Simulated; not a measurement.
# AlTe2: one candidate of a structure search, part 2 of 2

Aim: relax a trial structure of AlTe2 and see where it ends.

DFT PBE, scalar-relativistic, plane waves, PAW. The steps go on from the part before.

### Step 4. Final relaxation

The end of the coarse run is made exact in the group found at a tolerance of 0.06 Å and reduced to its primitive cell.

Input file input.yaml:

```yaml
crystal:
  lattice:
    - [4.7132291902, 0.0, 0.0]
    - [0.0, 4.7132291902, 0.0]
    - [0.0, 0.0, 3.9025045419]
  atoms:
    - { symbol: Al, position: [0.5, 0.5, 0.5] }
    - { symbol: Te, position: [0.0, 0.5, 0.0] }
    - { symbol: Te, position: [0.5, 0.0, 0.0] }
basis:
  ecutwfc: 420
kpoints:
  mp_grid: { grid: [10, 10, 12] }
hamiltonian:
  xc: pbe
scf:
  occupations: { method: gaussian, width: 0.1 }
output:
  forces: true
  stress: true
  eigenvalues: true
  write_density: true
  write_potential: true
  elf: true
  volumetric_format: npy
relax:
  adjacent_minimum: "off"
  f_tol: 0.01
  max_steps: 80
  cell: { stress_tol: 0.05 }
```

Started as:

```sh
$ dft run input.yaml --threads 1 --pin off --max-ram 2048MiB --backend cpu --events-out ev --progress --plain --runs-dir out
```

The log of the run:

```text
Warning: RAYON_NUM_THREADS=1 ignored (pool sized by the plan → 1); use --threads N
Engine: dft, x86_64-unknown-linux-gnu
Pseudopotentials: kind: paw
Pseudopotential: Al, paw, valence charge 3, recommended cutoff 420 eV (normal), Al.paw
Pseudopotential: Te, paw, valence charge 16, recommended cutoff 420 eV (normal), Te.paw
Functional definition: PBE
  parameter kappa = 0.804
  parameter beta = 0.06672455060314922
  exchange = pbe_x(kappa = kappa, mu = beta*pi^2/3)
  correlation = pbe_c(beta = beta)
Crystal: 3 atoms, lattice volume = 86.692 Å³
Basis set: ecut = 420 eV, 1669 PW (Γ), exchange–correlation on 64×64×54 points (8 copies of the dense FFT grid, shifted against one another)
Bands: 22, of which v1, the nominal top of the filled ones, is band 18 counted from 1 (17 counted from 0)
Symmetry: 16 space group operations
Space group: P4/mmm (ITA 123), of the structure as read, at distance tolerance 4.4e-5 Å
k-points: 147 of 1200
Non-local potential: Al, projectors of the file, l = 0: 2, l = 1: 2, l = 2: 1
Non-local potential: Te, projectors of the file, l = 0: 2, l = 1: 2, l = 2: 2, l = 3: 2
PAW form: soft (Blöchl's): semilocal exchange-correlation on the pseudo side does not see the compensation charge
PAW one-centre angular grid: Al, 110 points (default); XC on 64 Gauss nodes
PAW one-centre angular grid: Te, 590 points (default); XC on 64 Gauss nodes
Initial density: superposition of atomic densities (neutral atoms: chi_scale 0, normalization atom), corrected by the library's trained network
Initial wavefunctions: pseudopotential atomic-orbital guess
Functional: x = pbe(κ = 0.804, μ = 0.2195149727645171), c = pbe(β = 0.06672455060314922)
SCF iter   1: F=—  HF=-14497.064341 eV  |F-HF|=—  |Δ(HF+E_count)|=         —  Δρ=1.74e-3  dr2=5.82e-3  ethr=1.77e-3  ⟨swp⟩=6.5  Hψ=15875  notcnv=0
preconditioner: auto → LDOS  [metal: Δε(μ)=0.009 eV  Ē_g=8.102 eV  σ=0.100 eV  W_gap=0.05  n_scr=18 (ndim 8)  ℏωp=15.4 eV  f_vac=0.037  D(μ)=1.24/eV (n_scr^D=6)  β→1.0]
SCF iter   2: F=—  HF=-14497.063123 eV  |F-HF|=—  |Δ(HF+E_count)|=   1.22e-3  Δρ=8.35e-4  dr2=7.62e-4  ethr=1.66e-5  ⟨swp⟩=2.0  Hψ=7150  notcnv=0  defer=4
SCF iter   3: F=—  HF=-14497.062664 eV  |F-HF|=—  |Δ(HF+E_count)|=   4.59e-4  Δρ=1.61e-4  dr2=3.86e-5  ethr=2.18e-6  ⟨swp⟩=2.0  Hψ=5758  notcnv=0  defer=4
SCF iter   4: F=—  HF=-14497.062607 eV  |F-HF|=—  |Δ(HF+E_count)|=   5.69e-5  Δρ=3.97e-5  dr2=1.55e-6  ethr=1.10e-7  ⟨swp⟩=3.0  Hψ=5959  notcnv=0  defer=4
iter 5 did not close the SCF: its close was put off for the readings that it lacked (scf_convergence_deferred on its scf_iter line)
SCF iter   5: F=-14497.062607 eV  HF=-14497.062607 eV  |F-HF|=3.37e-8  |Δ(HF+E_count)|=   9.72e-8  Δρ=6.80e-6  dr2=4.55e-8  ethr=4.42e-9  ⟨swp⟩=2.0  Hψ=4169  notcnv=0  defer=4
SCF iter   6: F=-14497.062607 eV  HF=-14497.062607 eV  |F-HF|=3.49e-10  |Δ(HF+E_count)|=   8.30e-9  Δρ=8.55e-7  dr2=5.72e-10  ethr=1.30e-10  ⟨swp⟩=7.9  Hψ=21298  notcnv=0
SCF 1 converged in 6 iterations: F = -14497.062607 eV  dr2 = 5.72e-10
relax step   1: F+E_penalty+E_count = -14497.06260747 eV  Δ(F+E_penalty+E_count) = +0.000e0 eV  max|allowed force component| = 1.657e-29 eV/Å  Δτ_max = 0.0000 Å  P = -0.122 GPa  Ω = 86.692 Å³  (6 SCF iters, dr2 threshold 1.00e-7 eV, accepted)
Crystal: 3 atoms, lattice volume = 86.421 Å³
Basis set: ecut = 420 eV, 1685 PW (Γ), exchange–correlation on 64×64×54 points (8 copies of the dense FFT grid, shifted against one another)
Initial density: handed on by an earlier stage of this run
Initial wavefunctions: those handed on with the density
iter 1 solved again at ethr=1.80e-7 eV; its pass at ethr=3.10e-3 eV (dr2=6.30e-5 eV) is discarded
SCF iter   1: F=—  HF=-14497.063549 eV  |F-HF|=—  |Δ(HF+E_count)|=         —  Δρ=2.36e-4  dr2=5.68e-5  ethr=1.80e-7  ⟨swp⟩=2.4  Hψ=21318  notcnv=0
preconditioner: auto → LDOS  [metal: Δε(μ)=0.020 eV  Ē_g=8.104 eV  σ=0.100 eV  W_gap=0.11  n_scr=18 (ndim 8)  ℏωp=15.5 eV  f_vac=0.040  D(μ)=1.29/eV (n_scr^D=6)  β→1.0]
SCF iter   2: F=—  HF=-14497.063497 eV  |F-HF|=—  |Δ(HF+E_count)|=   5.14e-5  Δρ=4.52e-5  dr2=1.56e-6  ethr=1.62e-7  ⟨swp⟩=2.2  Hψ=4461  notcnv=0
SCF iter   3: F=—  HF=-14497.063498 eV  |F-HF|=—  |Δ(HF+E_count)|=   5.41e-7  Δρ=1.82e-5  dr2=3.03e-7  ethr=8.40e-10  ⟨swp⟩=11.8  Hψ=27398  notcnv=0
SCF iter   4: F=-14497.063498 eV  HF=-14497.063498 eV  |F-HF|=2.09e-9  |Δ(HF+E_count)|=   2.06e-7  Δρ=2.70e-6  dr2=4.07e-9  ethr=8.40e-10  ⟨swp⟩=9.7  Hψ=22422  notcnv=0
SCF 2 converged in 4 iterations: F = -14497.063498 eV  dr2 = 4.07e-9
relax step   2: F+E_penalty+E_count = -14497.06349763 eV  Δ(F+E_penalty+E_count) = -8.902e-4 eV  max|allowed force component| = 6.409e-30 eV/Å  Δτ_max = 0.0000 Å  P = +0.130 GPa  Ω = 86.421 Å³  energy of the carried Pulay correction = +5.332e-5 eV  (4 SCF iters, dr2 threshold 2.94e-7 eV, accepted)
Crystal: 3 atoms, lattice volume = 86.604 Å³
iter 1 solved again at ethr=5.34e-8 eV; its pass at ethr=3.10e-3 eV (dr2=1.87e-5 eV) is discarded
SCF iter   1: F=—  HF=-14497.063743 eV  |F-HF|=—  |Δ(HF+E_count)|=         —  Δρ=7.81e-5  dr2=1.01e-5  ethr=5.34e-8  ⟨swp⟩=3.2  Hψ=19675  notcnv=0
preconditioner: auto → LDOS  [metal: Δε(μ)=0.029 eV  Ē_g=8.096 eV  σ=0.100 eV  W_gap=0.16  n_scr=18 (ndim 8)  ℏωp=15.5 eV  f_vac=0.040  D(μ)=1.27/eV (n_scr^D=6)  β→1.0]
SCF iter   2: F=—  HF=-14497.063690 eV  |F-HF|=—  |Δ(HF+E_count)|=   5.27e-5  Δρ=1.68e-5  dr2=2.18e-7  ethr=2.89e-8  ⟨swp⟩=2.0  Hψ=4076  notcnv=0
SCF iter   3: F=-14497.063690 eV  HF=-14497.063690 eV  |F-HF|=3.94e-8  |Δ(HF+E_count)|=   4.48e-8  Δρ=6.12e-6  dr2=3.60e-8  ethr=3.42e-10  ⟨swp⟩=10.9  Hψ=24504  notcnv=0
SCF 3 converged in 3 iterations: F = -14497.063690 eV  dr2 = 3.60e-8
relax step   3: F+E_penalty+E_count = -14497.06368990 eV  Δ(F+E_penalty+E_count) = -1.923e-4 eV  max|allowed force component| = 7.428e-30 eV/Å  Δτ_max = 0.0000 Å  P = -0.000 GPa  Ω = 86.604 Å³  energy of the carried Pulay correction = +2.063e-5 eV  (3 SCF iters, dr2 threshold 1.20e-7 eV, accepted)
Initial wavefunctions: pseudopotential atomic-orbital guess (no wavefunctions were taken with the density)
iter 1 solved again at ethr=3.28e-7 eV; its pass at ethr=3.10e-3 eV (dr2=1.15e-4 eV) is discarded
SCF iter   1: F=—  HF=-14497.063350 eV  |F-HF|=—  |Δ(HF+E_count)|=         —  Δρ=1.34e-4  dr2=3.43e-7  ethr=3.28e-7  ⟨swp⟩=3.0  Hψ=24246  notcnv=0
SCF iter   2: F=—  HF=-14497.063672 eV  |F-HF|=—  |Δ(HF+E_count)|=   3.22e-4  Δρ=3.54e-6  dr2=1.22e-8  ethr=9.79e-10  ⟨swp⟩=2.7  Hψ=6080  notcnv=0
SCF iter   3: F=—  HF=-14497.063672 eV  |F-HF|=—  |Δ(HF+E_count)|=   1.42e-8  Δρ=1.44e-6  dr2=2.42e-9  ethr=3.48e-11  ⟨swp⟩=2.0  Hψ=5811  notcnv=0
SCF iter   4: F=—  HF=-14497.063672 eV  |F-HF|=—  |Δ(HF+E_count)|=  9.59e-10  Δρ=2.44e-7  dr2=5.72e-11  ethr=6.93e-12  ⟨swp⟩=2.0  Hψ=5801  notcnv=0
SCF iter   5: F=-14497.063672 eV  HF=-14497.063672 eV  |F-HF|=2.00e-11  |Δ(HF+E_count)|=  2.95e-10  Δρ=6.08e-8  dr2=4.51e-12  ethr=1.00e-12  ⟨swp⟩=7.0  Hψ=15190  notcnv=0
SCF 4 converged in 5 iterations: F = -14497.063672 eV  dr2 = 4.51e-12
relax step   4: F+E_penalty+E_count = -14497.06367225 eV  Δ(F+E_penalty+E_count) = +1.765e-5 eV  max|allowed force component| = 8.020e-30 eV/Å  Δτ_max = 0.0000 Å  P = -0.000 GPa  Ω = 86.604 Å³  stress off target by 1.18e-3 GPa  SCF on the basis re-selected at this cell (its energy is not comparable with the rows above)  (5 SCF iters)
basis re-selected at this cell: Δ(F+E_penalty+E_count) = +1.765e-5 eV, ΔP = -0.000 GPa vs the last step (what re-selecting the basis moved, of the pressure what is left beyond the Pulay correction that the steps carried, after the strain that the cell walked since its last selection, with what the two solves' SCF thresholds leave and, on support functions, any second-order correction that the steps lacked; it is no measure of the basis error at this ecutwfc). This SCF's stress stands 1.18e-3 GPa from its target on what of the cell is left free (relax.cell.stress_tol is 5.00e-2 GPa) and its largest allowed force component is 8.02e-30 eV/Å (relax.f_tol is 1.00e-2 eV/Å): within both
SCF converged after 5 iterations
Free energy (F): -14497.063672 eV
Harris-Foulkes:  -14497.063672 eV  (|F-HF|=2.00e-11)
Internal energy: -14497.057310 eV  (E = F + TS)
E sigma→0 (E₀):  -14497.060491 eV
Entropy (-TS):   -0.006362 eV (-2.121 meV/atom)
Fermi energy:    8.457913 eV
--- Per-component energies (eV) ---
  E_band       = -528.266438
  E_kinetic    = 380.905220
  E_local      = -2769.661290  (includes V_loc(G=0)·N_el)
  E_nonlocal   = -610.393942
  E_hartree    = 1734.402408
  E_xc         = -287.068399
  E_vxc        = -235.540208  (∫ρ·V_xc dr)
  E_paw        = -9791.082726  (= ΣΔE_a)
  E_vpaw       = -762.380663  (= ΣTr[D̂ρ^β])
  E_aug_tail   = -0.000388  (compensation charges beyond the density's cutoff)
  E_ewald      = -3154.158192
  E_smearing   = -0.006362  (= −TS)
  E_closure    = -0.000000  (closes the sum)
  Σ components = -14497.063672   (vs F -14497.063672, Δ=0.00e0)
--- Forces (eV/Å), atoms counted from 1 ---
  atom   1  Al     0.00000000     0.00000000     0.00000000
  atom   2  Te     0.00000000    -0.00000000     0.00000000
  atom   3  Te     0.00000000     0.00000000     0.00000000
  max |Σ_I F_I| component: 2.09e-29 eV/Å
--- Stress (GPa, compression-positive) ---
       -0.001119       0.000000       0.000000
        0.000000      -0.001119       0.000000
        0.000000       0.000000       0.001178
  P = ⅓ Tr σ = -0.0004 GPa (-0.004 kbar)
--- Band table (eV; the first three rows and the last of 147) ---
  k-point 0: bands = ["-28.8129", "-28.8009", "-28.7798", "-28.7534", "-28.7190", "-28.7190", "-28.6868", "-28.6868", "-28.6857", "-28.6646", "-4.7733", "-1.4593", "3.7277", "3.7277", "5.8666", "5.8948", "8.9034", "8.9034", "9.1090", "10.3599", "13.4328", "13.9467"]
  k-point 1: bands = ["-28.8129", "-28.8009", "-28.7798", "-28.7534", "-28.7191", "-28.7191", "-28.6868", "-28.6868", "-28.6853", "-28.6643", "-4.7343", "-1.4289", "3.7728", "3.7728", "4.9236", "6.6367", "8.8105", "8.9323", "8.9323", "10.7443", "13.2062", "13.2062"]
  k-point 2: bands = ["-28.8129", "-28.8008", "-28.7797", "-28.7534", "-28.7193", "-28.7193", "-28.6870", "-28.6870", "-28.6844", "-28.6634", "-4.6227", "-1.3430", "3.9026", "3.9026", "3.9088", "7.1895", "8.1222", "9.0131", "9.0131", "11.6967", "12.0385", "12.0385"]
  k-point 146: bands = ["-28.7912", "-28.7912", "-28.7841", "-28.7841", "-28.7259", "-28.7137", "-28.6942", "-28.6831", "-28.6676", "-28.6676", "-2.4826", "-2.4826", "2.1427", "3.8973", "4.0947", "4.0947", "4.3644", "10.3583", "10.4972", "11.0698", "15.2378", "15.3899"]
--- Relaxed structure (3 steps of the walk, 3 accepted, 1 SCFs on fresh bases) ---
  F+E_penalty+E_count = -14497.06367225 eV   max|allowed force component| = 8.020e-30 eV/Å   (the final SCF, on the basis selected at the relaxed cell)
  cell:  # Å, volume = 86.6041 Å³
    - [4.698206926283091, -2.5637492469879815e-34, 0.0]
    - [-2.5637492469879815e-34, 4.698206926283091, 0.0]
    - [0.0, 0.0, 3.923504951294906]
  atoms:
    - { symbol: Al, position: [0.5, 0.5, 0.5] }
    - { symbol: Te, position: [-7.980901778450753e-37, 0.5, 0.0] }
    - { symbol: Te, position: [0.5, -1.3301502964088063e-38, 0.0] }
```

Run time: 55 s. Hardware: 1 thread of Intel Xeon Platinum 8375C at 2.90GHz (Ice Lake), shared host; peak memory 0.57 GiB.

The steps of the relaxation:

```
step  energy from step 1 (eV/cell)  largest force component (eV/Å)  pressure (GPa)  volume (Å³)
   1                        0.0000                          0.0000           -0.12        86.69
   2                       -0.0009                          0.0000            0.13        86.42
   3                       -0.0011                          0.0000            0.00        86.60
   4                       -0.0011                          0.0000            0.00        86.60
```

Step 1 is the start. Step 4 repeats the geometry before it on a plane-wave basis chosen anew for that cell, so its energy need not be comparable with the rows above.

|  | before | after | change |
| --- | --- | --- | --- |
| a (Å) | 4.713 | 4.698 | -0.3 % |
| b (Å) | 4.713 | 4.698 | -0.3 % |
| c (Å) | 3.903 | 3.924 | +0.5 % |
| volume (Å³/atom) | 28.90 | 28.87 | -0.1 % |
| shortest distance (Å) | 3.060 | 3.061 | 0.0 % |
| space group (0.01 Å) | P4/mmm | P4/mmm | same |

The run keeps the 16 symmetry operations of the start, so it could not have lowered the symmetry.

Density in a lattice plane of the grid's cell (edges 4.70 and 3.92 Å, at 0.500 of the third edge), which holds Al and Te.

Ten even steps from ' ' (0.07 e/Å³) to '@' (17.53 e/Å³):
```
##**==..                                  ..==**
----..                                      ..--
..                                              
                                                
                                                
                                                
                                                
                                                
                                                
                                                
                                                
                                                
..                                              
----..                                      ..--
##**==..                                  ..==**
@@%%++::                                  ::++%%
```
Columns run along the first of these edges and rows up along the second, over one cell in 24 and 16 even steps from the bottom left corner. Atoms in the plane (fractional): Al at (0.50, 0.50), Te at (1.00, 0.00).

ELF in the same plane.

Values, 10 rows by 12 columns:
```
0.04 0.18 0.48 0.52 0.31 0.18 0.16 0.18 0.31 0.52 0.48 0.18
0.46 0.52 0.59 0.59 0.45 0.45 0.45 0.45 0.45 0.59 0.59 0.52
0.64 0.66 0.64 0.57 0.67 0.60 0.44 0.60 0.67 0.57 0.64 0.66
0.39 0.37 0.38 0.56 0.67 0.17 0.08 0.17 0.67 0.56 0.38 0.37
0.11 0.13 0.24 0.52 0.49 0.08 0.67 0.08 0.49 0.52 0.24 0.13
0.39 0.37 0.38 0.56 0.67 0.17 0.08 0.17 0.67 0.56 0.38 0.37
0.64 0.66 0.64 0.57 0.67 0.60 0.44 0.60 0.67 0.57 0.64 0.66
0.46 0.52 0.59 0.59 0.45 0.45 0.45 0.45 0.45 0.59 0.59 0.52
0.04 0.18 0.48 0.52 0.31 0.18 0.16 0.18 0.31 0.52 0.48 0.18
0.42 0.04 0.41 0.48 0.27 0.11 0.08 0.11 0.27 0.48 0.41 0.04
```
Columns run along the first of these edges and rows up along the second, over one cell in 12 and 10 even steps from the bottom left corner. Atoms in the plane (fractional): Al at (0.50, 0.50), Te at (1.00, 0.00).

Both are smooth fields of the valence electrons: close to the nuclei they are not physical.

Maxima of ELF outside the ion cores: 0.72 on the Al–Te line, 1.0 Å from Al; 0.66 on the Te–Al line, 1.3 Å from Te; 0.66 beside Te, off the lines to its neighbours, 1.3 Å from Te.

### Step 5. Variant: basis.precision f64, mp_grid.grid [8, 8, 10], eigensolver.kind davidson

input.yaml: that of step 4 with these lines changed.

```diff
@@ -11,4 +11,5 @@
   ecutwfc: 420
+  precision: f64
 kpoints:
-  mp_grid: { grid: [10, 10, 12] }
+  mp_grid: { grid: [8, 8, 10] }
 hamiltonian:
@@ -17,10 +18,7 @@
   occupations: { method: gaussian, width: 0.1 }
+  eigensolver: { kind: davidson }
 output:
   forces: true
+  eigenvalues: true
   stress: true
-  eigenvalues: true
-  write_density: true
-  write_potential: true
-  elf: true
-  volumetric_format: npy
 relax:
```

Started as:

```sh
$ dft run input.yaml --threads 1 --pin off --max-ram 2048MiB --backend cpu --events-out ev --progress --plain --runs-dir out
```

The log of the run, shortened:

```text
Warning: RAYON_NUM_THREADS=1 ignored (pool sized by the plan → 1); use --threads N
[...]
[... 4 set-up lines as earlier in the session ...]
[...]
Crystal: 3 atoms, lattice volume = 86.692 Å³
Basis set: ecut = 420 eV, 1669 PW (Γ), exchange–correlation on 64×64×54 points (8 copies of the dense FFT grid, shifted against one another)
Bands: 22, of which v1, the nominal top of the filled ones, is band 18 counted from 1 (17 counted from 0)
[... 2 set-up lines as earlier in the session ...]
k-points: 90 of 640
[...]
SCF iter   1: F=—  HF=-14497.067122 eV  |F-HF|=—  |Δ(HF+E_count)|=         —  Δρ=2.12e-3  dr2=8.91e-3  ethr=1.77e-3  ⟨swp⟩=7.9  Hψ=8140  notcnv=0
[...]
  atom   2  Te     0.00000000     0.00000000     0.00000000
  atom   3  Te     0.00000000     0.00000000     0.00000000
[...]
--- Stress (GPa, compression-positive) ---
        0.004673       0.000000       0.000000
        0.000000       0.004673       0.000000
        0.000000       0.000000       0.009996
  P = ⅓ Tr σ = 0.0064 GPa (0.064 kbar)
--- Band table (eV; the first three rows and the last of 90) ---
[... band rows left out ...]
[...]
--- Relaxed structure (3 steps of the walk, 3 accepted, 1 SCFs on fresh bases) ---
  F+E_penalty+E_count = -14497.06660575 eV   max|allowed force component| = 3.155e-29 eV/Å   (the final SCF, on the basis selected at the relaxed cell)
  cell:  # Å, volume = 86.6047 Å³
    - [4.704235534645645, 1.0254996987951925e-34, 0.0]
    - [1.0254996987951925e-34, 4.704235534645645, 0.0]
    - [0.0, 0.0, 3.9134839080863735]
  atoms:
    - { symbol: Al, position: [0.49999999999999994, 0.49999999999999994, 0.49999999999999994] }
    - { symbol: Te, position: [-4.522511007788752e-37, 0.49999999999999994, 0.0] }
    - { symbol: Te, position: [0.49999999999999994, -9.976127223062038e-39, 0.0] }
```

Run time: 36 s. Hardware: 1 thread of Intel Xeon Platinum 8375C at 2.90GHz (Ice Lake), shared host; peak memory 0.46 GiB.

| run | ending | energy change | pressure (GPa) | gap (eV) | force (eV/Å) | cycles | time |
| --- | --- | --- | --- | --- | --- | --- | --- |
| step 4 | converged | 0 | 0.0 | 0.00 | 0.00 | - | 55 s |
| variant | converged | -1.0 meV/atom | 0.0 | 0.00 | 0.00 | - | 36 s |

Changing the arithmetic precision, k-point mesh and solver moves the energy by -1.0 meV/atom. The energy is not variational in the mesh, so the sign tells nothing.

### Step 6. Results

What follows sums up all 2 parts. Changes of volume or cell count from the first structure of part 1.

| quantity | value |
| --- | --- |
| symmetry at the end (tolerance 0.05 Å) | space group P4/mmm (No. 123) |
| conventional cell | a = 4.698 Å, b = 4.698 Å, c = 3.924 Å, α = 90.00°, β = 90.00°, γ = 90.00° |
| volume | 28.87 Å³/atom |
| energy over the elements | +0.12 eV/atom |
| gap on the mesh | none (metal) |

In words: The space group P4/mmm (No. 123) is kept, and the volume per atom grows by 44.6 % from the first guess. With a positive formation energy it can't be a ground state. No finished test with a distortion of lower symmetry is shown, so the end may be a saddle point. The runs treat Te without spin-orbit coupling.
